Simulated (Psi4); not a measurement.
**CH5Ga (SMILES [CH3][GaH2]): wB97M-V/def2-SVPD**

Aim: the vertical electron affinity of CH5Ga at wB97M-V/def2-SVPD, from 2 runs. 

The calculation is run with Psi4 1.11.

2 further runs of the same task are left out: 2 set aside as unsound or not needed.

## 1. The system as given

The species is CH5Ga (7 atoms), meant as a singlet with charge 0. SMILES: `[CH3][GaH2]`. The coordinates come from a PBE0-D4/def2-TZVP relaxation.

Bond lengths: C1–Ga2 1.966 Å, C1–H3 1.096 Å, C1–H4 1.090 Å, C1–H5 1.092 Å, Ga2–H6 1.575 Å, Ga2–H7 1.574 Å. Angles: C1–Ga2–H6 120.1°, C1–Ga2–H7 121.1°, Ga2–C1–H3 108.8°, Ga2–C1–H4 112.4°, Ga2–C1–H5 111.3°, H6–Ga2–H7 118.8°, H3–C1–H4 107.8°, H3–C1–H5 107.0°, H4–C1–H5 109.3°.

## 2. A single-point energy at wB97M-V/def2-SVPD

File ch5ga.xyz:

```xyz
7
CH5Ga
C     -0.632400    -0.456000    -0.459400
Ga     0.757000     0.507000     0.544700
H     -1.177800     0.260300    -1.083600
H     -0.216500    -1.221000    -1.115900
H     -1.362100    -0.913700     0.211700
H      0.374300     1.328300     1.832400
H      2.257500     0.495000     0.070100
```

File calc.py:

```python
import psi4

psi4.set_memory(1600000000)
psi4.set_num_threads(1)
psi4.set_output_file('ch5ga.out', False)

with open('ch5ga.xyz') as f:
    atoms = ''.join(f.readlines()[2:])
geom = psi4.geometry('0 1\n' + atoms + 'symmetry c1\nno_reorient\nno_com')

psi4.set_options({
    'basis': 'def2-SVPD',
    'reference': 'rks',
    'puream': True,
    'e_convergence': 1e-09,
    'd_convergence': 1e-08,
    'scf_type': 'pk',
    'dft_radial_points': 99,
    'dft_spherical_points': 590,
})

e = psi4.energy('wb97m-v', molecule=geom)
print('E =', round(e, 9))
for k, v in sorted(psi4.core.scalar_variables().items()):
    print(f'{k:45s} {v:18.10f}')
```

Command:

```sh
$ python calc.py
```

ch5ga.out, cut to the lines that bear on the results:

```text
[...]
  Running in c1 symmetry.
[...]
  Nuclear repulsion =  102.840799765413493
[...]
  Multiplicity = 1
[...]
  Nalpha       = 21
  Nbeta        = 21
[...]
    Number of basis functions: 98
[...]
   @RKS iter   1: -1963.76850827403655   -2.12299e+00   2.59212e-02 ADIIS/DIIS
[...]
   @RKS iter  12: -1965.52626753582081   -1.54614e-11   8.17870e-09 DIIS
[...]
    Orbital Energies [Eh]
    ---------------------
    Doubly Occupied:
       1A   -373.105322     2A    -46.180370     3A    -40.836478
       4A    -40.832159     5A    -40.831809     6A    -10.340633
       7A     -5.666502     8A     -3.924918     9A     -3.912552
      10A     -3.911801    11A     -0.949891    12A     -0.944077
      13A     -0.943992    14A     -0.939249    15A     -0.938361
      16A     -0.790316    17A     -0.540719    18A     -0.499857
      19A     -0.495156    20A     -0.383081    21A     -0.377535
[...]
  @RKS Final Energy: -1965.52626753582081
   => Energetics <=
    Nuclear Repulsion Energy =            102.8407997654134931
    One-Electron Energy =               -2942.2564309497220165
    Two-Electron Energy =                 938.2448071024915635
    DFT Exchange-Correlation Energy =     -64.5295218502347439
    Empirical Dispersion Energy =           0.0000000000000000
    VV10 Nonlocal Energy =                  0.1740783962307457
    Total Energy =                      -1965.5262675358210345
[...]
 Multipole Moments:
 ------------------------------------------------------------------------------------
     Multipole            Electronic (a.u.)      Nuclear  (a.u.)        Total (a.u.)
 ------------------------------------------------------------------------------------
 L = 1.  Multiply by 2.5417464519 to convert [e a0] to [Debye]
 Dipole X            :        -37.1208743           36.9403663           -0.1805080
 Dipole Y            :        -24.5592725           24.4339698           -0.1253027
 Dipole Z            :        -26.6709452           26.5393137           -0.1316315
 Magnitude           :                                                    0.2561460
[...]
```

The script printed:

```text
E = -1965.526267536
CURRENT ENERGY                                  -1965.5262675358
CURRENT REFERENCE ENERGY                        -1965.5262675358
DD SOLVATION ENERGY                                 0.0000000000
DFT FUNCTIONAL TOTAL ENERGY                     -1965.5262675358
DFT TOTAL ENERGY                                -1965.5262675358
DFT VV10 ENERGY                                     0.1740783962
DFT XC ENERGY                                     -64.5295218502
GRID ELECTRONS ALPHA                               21.0000001058
GRID ELECTRONS BETA                                21.0000001058
GRID ELECTRONS TOTAL                               42.0000002116
NUCLEAR REPULSION ENERGY                          102.8407997654
ONE-ELECTRON ENERGY                             -2942.2564309497
PCM POLARIZATION ENERGY                             0.0000000000
PE ENERGY                                           0.0000000000
SCF ITERATION ENERGY                            -1965.5262675358
SCF ITERATIONS                                     12.0000000000
SCF TOTAL ENERGY                                -1965.5262675358
TWO-ELECTRON ENERGY                               938.2448071025
XC GRID RADIAL POINTS                              99.0000000000
XC GRID SPHERICAL POINTS                          590.0000000000
XC GRID TOTAL POINTS                           392112.0000000000
```

Wall time 2.4 min (1 thread of Intel Xeon Platinum 8375C at 2.90GHz (Ice Lake), shared host); peak memory 0.92 GiB.

## 3. The doublet anion, same level

File run.py:

```python
import numpy as np
from ase.calculators.psi4 import Psi4
from ase import Atoms

mol = Atoms(['C', 'Ga', 'H', 'H', 'H', 'H', 'H'], positions=[
    [-0.632400, -0.456000, -0.459400],
    [0.757000, 0.507000, 0.544700],
    [-1.177800, 0.260300, -1.083600],
    [-0.216500, -1.221000, -1.115900],
    [-1.362100, -0.913700, 0.211700],
    [0.374300, 1.328300, 1.832400],
    [2.257500, 0.495000, 0.070100],
])
calc = Psi4(atoms=mol, method='wb97m-v', basis='def2-SVPD', memory='1600MB', num_threads=1, charge=-1, multiplicity=2, label='ch5ga', reference='uks')
calc.psi4.set_options({'puream': True, 'e_convergence': 1e-09, 'd_convergence': 1e-08, 'scf_type': 'pk', 'dft_radial_points': 99, 'dft_spherical_points': 590, 'maxiter': 200})
mol.calc = calc

print(f'energy: {mol.get_potential_energy():.6f} eV')
```

Command:

```sh
$ python run.py
```

ch5ga.dat, cut to the lines that bear on the results:

```text
[...]
  Running in c1 symmetry.
[...]
  Nuclear repulsion =  102.840799765413479
[...]
  Multiplicity = 2
[...]
  Nalpha       = 22
  Nbeta        = 21
[...]
    Number of basis functions: 98
[...]
   @UKS iter   1: -1963.41507897848419   -1.76956e+00   2.68223e-02 DIIS/ADIIS
[...]
   @UKS iter  16: -1965.51069563527790   -1.59162e-11   5.42733e-09 DIIS
[...]
   @S^2 Observed:                7.531233566E-01
[...]
    Orbital Energies [Eh]
    ---------------------
    Alpha Occupied:
       1A   -372.859391     2A    -45.934487     3A    -40.589721
       4A    -40.587183     5A    -40.586833     6A    -10.155627
       7A     -5.419830     8A     -3.672790     9A     -3.668681
      10A     -3.668096    11A     -0.701033    12A     -0.697767
      13A     -0.696871    14A     -0.695637    15A     -0.695401
      16A     -0.603544    17A     -0.331634    18A     -0.318759
      19A     -0.313213    20A     -0.174948    21A     -0.170392
      22A      0.018059
    Alpha Virtual:
      23A      0.173258    24A      0.217765    25A      0.248003
[...]
  @UKS Final Energy: -1965.51069563527790
   => Energetics <=
    Nuclear Repulsion Energy =            102.8407997654134789
    One-Electron Energy =               -2951.8592601403602202
    Two-Electron Energy =                 947.9212593610524209
    DFT Exchange-Correlation Energy =     -64.5892295701633543
    Empirical Dispersion Energy =           0.0000000000000000
    VV10 Nonlocal Energy =                  0.1757349487798078
    Total Energy =                      -1965.5106956352778980
[...]
 Multipole Moments:
 ------------------------------------------------------------------------------------
     Multipole            Electronic (a.u.)      Nuclear  (a.u.)        Total (a.u.)
 ------------------------------------------------------------------------------------
 L = 1.  Multiply by 2.5417464519 to convert [e a0] to [Debye]
 Dipole X            :          3.4856067           -4.1102595           -0.6246528
 Dipole Y            :          2.3763109           -2.7302195           -0.3539086
 Dipole Z            :          2.4933454           -2.9544911           -0.4611457
 Magnitude           :                                                    0.8532864
[...]
```

Standard output:

```text
energy: -53484.270274 eV
```

Wall time 3.9 min (1 thread of Intel Xeon Platinum 8375C at 2.90GHz (Ice Lake), shared host); peak memory 0.97 GiB.

## 4. Results

At wB97M-V/def2-SVPD:

```
                                         quantity           value
                      singlet CH5Ga: total energy  -1965.52627 Eh
                     singlet CH5Ga: dipole moment          0.65 D
                       singlet CH5Ga: HOMO energy       -10.27 eV
                       singlet CH5Ga: LUMO energy         0.30 eV
                     singlet CH5Ga: HOMO–LUMO gap        10.58 eV
                      doublet anion: total energy  -1965.51070 Eh
doublet anion: HOMO energy (highest over α and β)         0.49 eV
 doublet anion: LUMO energy (lowest over α and β)         4.65 eV
                              doublet anion: ⟨S²⟩           0.753
vertical electron affinity (to the doublet anion)       -0.424 eV
```

What this shows: The anion lies 0.42 eV (40.9 kJ/mol) above the neutral: the electron isn't bound at this level, and such a value depends on the basis. The HOMO (doublet anion) lies at positive energy, 0.49 eV; only total energies tell whether the electron is bound.
